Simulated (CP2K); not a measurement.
**Two attempts at Li3Cl3 ((LiCl)3 ring)**

Aim: energy and gradient of Li3Cl3 ((LiCl)3 ring) at IPEA1-xTB.

Program for the calculation: CP2K 2026.2.

4 further runs of the same task are left out: 4 set aside as unsound or not needed.

### 1 The molecule

Li3Cl3: 6 atoms, total charge 0, spin state singlet. Geometry: a GFN2-xTB relaxation, a rough one for these elements and not checked as a minimum.

Bond lengths: Li1–Cl2 2.105 Å, Cl2–Li3 2.105 Å, Li3–Cl4 2.105 Å, Cl4–Li5 2.107 Å, Li1–Cl6 2.106 Å, Li5–Cl6 2.106 Å. Angles: Li1–Cl2–Li3 113.0°, Cl2–Li1–Cl6 126.5°, Cl2–Li3–Cl4 126.9°, Li3–Cl4–Li5 114.0°, Cl4–Li5–Cl6 125.4°, Li1–Cl6–Li5 114.3°.

### 2 The input as first written

File calc.inp:

```
&GLOBAL
    PROJECT_NAME calc
    RUN_TYPE ENERGY_FORCE
    PRINT_LEVEL MEDIUM
&END GLOBAL

&FORCE_EVAL
    METHOD QUICKSTEP
    &DFT
        &QS
            METHOD XTB
            EPS_DEFAULT 1.0E-10
            &XTB
                GFN_TYPE TBLITE
                &TBLITE
                    METHOD IPEA1
                &END TBLITE
                CHECK_ATOMIC_CHARGES F
            &END XTB
        &END QS
        ! isolated system
        &POISSON
            PERIODIC NONE
            POISSON_SOLVER ANALYTIC
        &END POISSON
        ! SCF settings
        &SCF
            SCF_GUESS ATOMIC
            EPS_SCF 1.0E-07
            MAX_SCF 55
            ADDED_MOS 2
            &DIAGONALIZATION
                ALGORITHM STANDARD
            &END DIAGONALIZATION
            &MIXING
                METHOD DIRECT_P_MIXING
                ALPHA 0.4
            &END MIXING
            &SMEAR ON
                METHOD FERMI_DIRAC
                ELECTRONIC_TEMPERATURE [K] 300
            &END SMEAR
        &END SCF
        ! extra output
        &PRINT
            &MOMENTS
                PERIODIC F
                REFERENCE COM
                MAX_MOMENT 1
            &END MOMENTS
            &MO ON
                ENERGIES T
                OCCUPATION_NUMBERS T
                NDIGITS 6
                &EACH
                    QS_SCF 0
                &END EACH
                ADD_LAST NUMERIC
            &END MO
            &HIRSHFELD OFF
            &END HIRSHFELD
        &END PRINT
    &END DFT
    &SUBSYS
        &CELL
            ABC 17.1 15.4 15.7
            PERIODIC NONE
        &END CELL
        &COORD
            Li     2.783019     0.969241    -2.462615
            Cl    -0.720439     2.791806    -2.945025
            Li    -3.450602     1.633120    -0.293512
            Cl    -2.968268    -1.030316     2.620540
            Li     0.678468    -2.619992     2.772398
            Cl     3.677804    -1.743858     0.308214
        &END COORD
        &TOPOLOGY
            &CENTER_COORDINATES
            &END CENTER_COORDINATES
        &END TOPOLOGY
    &END SUBSYS
    &PRINT
        &FORCES ON
        &END FORCES
    &END PRINT
&END FORCE_EVAL
```

Command:

```bash
OMP_NUM_THREADS=1 cp2k.psmp -i calc.inp > calc.out 2>&1
```

The program printed:

```text
CP2K| version string:                                       CP2K version 2026.2
[...]
 GLOBAL| Method name                                                        CP2K
[...]
 GLOBAL| Run type                                                   ENERGY_FORCE
[...]
                             - Atoms:                                          6
[...]
                             - Spherical basis functions:                     39
[...]
 Number of electrons:                                                         24
[...]
  *** SCF run converged in    17 steps ***
[...]
  Fermi energy:                                                -0.43574886434223
[...]
 TB_DIPOLE| Moment [Debye]          0.07187429      -0.11223487       0.10291949
 TB_DIPOLE| Derivative [a.u.]       0.00000000       0.00000000       0.00000000
[...]
 ENERGY| Total FORCE_EVAL ( QS ) energy [hartree]            -13.973349934024405
 FORCES| Atomic forces [hartree/bohr]
 FORCES|   Atom     x               y               z               |f|
 FORCES|      1 -8.16949778E-03 -2.76299156E-03  7.13602776E-03   1.11936459E-02
 FORCES|      2  2.32821141E-03 -8.95353633E-03  9.40706043E-03   1.31939064E-02
 FORCES|      3  1.00457006E-02 -4.71335563E-03  8.31227704E-04   1.11275676E-02
 FORCES|      4  9.46262280E-03  3.24082045E-03 -8.29413352E-03   1.29937215E-02
 FORCES|      5 -1.99920104E-03  7.69807492E-03 -8.17955432E-03   1.14088681E-02
 FORCES|      6 -1.16678360E-02  5.49098816E-03 -9.00628047E-04   1.29267350E-02
 FORCES| Sum     1.90819582E-17  1.64798730E-17 -9.32413868E-18
 FORCES| Total atomic force                                       2.68820927E-17
[...]
```

It took 0.28 s on 1 thread of Arm Neoverse V1, shared host.

### 3 What went wrong

The run finished; that doesn't make the result usable.

The fault: numbers in bohr are read as ångström, which stretches the molecule by 1.89. As the program read them, the closest atoms are 3.98 Å apart, against 2.10 Å in the sound input.

### 4 The mended input

File run.inp:

```
&GLOBAL
    PROJECT run
    RUN_TYPE ENERGY_FORCE
    PRINT_LEVEL MEDIUM
&END

&FORCE_EVAL
    METHOD Quickstep
    &DFT
        &QS
            METHOD XTB
            EPS_DEFAULT 1.0E-10
            &XTB
                GFN_TYPE TBLITE
                &TBLITE
                    METHOD IPEA1
                &END
                CHECK_ATOMIC_CHARGES F
            &END
        &END
        # isolated system
        &POISSON
            PERIODIC NONE
            POISSON_SOLVER ANALYTIC
        &END
        &SCF
            SCF_GUESS ATOMIC
            EPS_SCF 1.0E-07
            MAX_SCF 150
            ADDED_MOS 2
            &DIAGONALIZATION
                ALGORITHM STANDARD
            &END
            &MIXING
                METHOD DIRECT_P_MIXING
                ALPHA 0.4
            &END
            &SMEAR ON
                METHOD FERMI_DIRAC
                ELECTRONIC_TEMPERATURE [K] 300
            &END
        &END
        # extra output
        &PRINT
            &MOMENTS
                PERIODIC F
                REFERENCE COM
                MAX_MOMENT 1
            &END
            &MO ON
                ENERGIES T
                OCCUPATION_NUMBERS T
                NDIGITS 6
                &EACH
                    QS_SCF 0
                &END
                ADD_LAST NUMERIC
            &END
            &HIRSHFELD OFF
            &END
        &END
    &END
    &SUBSYS
        &CELL
            ABC 13.8 12.9 13
            PERIODIC NONE
        &END
        &COORD
            UNIT bohr
            Li     2.7830186     0.9692405    -2.4626155
            Cl    -0.7204392     2.7918058    -2.9450248
            Li    -3.4506021     1.6331202    -0.2935123
            Cl    -2.9682684    -1.0303165     2.6205399
            Li     0.6784684    -2.6199919     2.7723983
            Cl     3.6778039    -1.7438582     0.3082143
        &END
        &TOPOLOGY
            &CENTER_COORDINATES
            &END
        &END
    &END
    # extra output
    &PRINT
        &FORCES ON
        &END
    &END
&END
```

Command:

```bash
OMP_NUM_THREADS=1 cp2k.psmp run.inp > run.out
```

The program printed:

```text
CP2K| version string:                                       CP2K version 2026.2
[...]
 GLOBAL| Method name                                                        CP2K
[...]
 GLOBAL| Run type                                                   ENERGY_FORCE
[...]
                             - Atoms:                                          6
[...]
                             - Spherical basis functions:                     39
[...]
 Number of electrons:                                                         24
[...]
  *** SCF run converged in     8 steps ***
[...]
  Fermi energy:                                                -0.28938613951418
[...]
 TB_DIPOLE| Moment [Debye]          0.02787932      -0.04369484       0.03975881
 TB_DIPOLE| Derivative [a.u.]       0.00000000       0.00000000       0.00000000
[...]
 ENERGY| Total FORCE_EVAL ( QS ) energy [hartree]            -14.373037288939985
 FORCES| Atomic forces [hartree/bohr]
 FORCES|   Atom     x               y               z               |f|
 FORCES|      1  1.49166541E-03  4.76520761E-04 -1.26743131E-03   2.01457685E-03
 FORCES|      2  4.05106145E-04 -1.54204850E-03  1.60643231E-03   2.26332705E-03
 FORCES|      3 -1.88173594E-03  9.29921334E-04 -1.92241247E-04   2.10775723E-03
 FORCES|      4  1.65460487E-03  4.69141342E-04 -1.33141929E-03   2.17496855E-03
 FORCES|      5  2.63584387E-04 -1.29043828E-03  1.37728626E-03   1.90568233E-03
 FORCES|      6 -1.93322488E-03  9.56903341E-04 -1.92626718E-04   2.16567022E-03
 FORCES| Sum    -1.88651178E-17 -4.68375339E-17 -2.61021673E-17
 FORCES| Total atomic force                                       5.68416255E-17
[...]
```

It took 0.26 s on 1 thread of Arm Neoverse V1, shared host.

### 5 What came out

Level: IPEA1-xTB.

| quantity | value |
| --- | --- |
| total energy | -14.37304 Eh |
| dipole moment (from atomic charges alone) | 0.07 D |
| HOMO energy | -12.99 eV |
| LUMO energy | -6.98 eV |
| HOMO–LUMO gap | 6.01 eV |
| largest force on an atom | 0.116 eV/Å |

In words: The first attempt's energy was +10.876 eV off this one. The dipole comes from point charges on the atoms alone, without atomic dipoles, so it is partial.
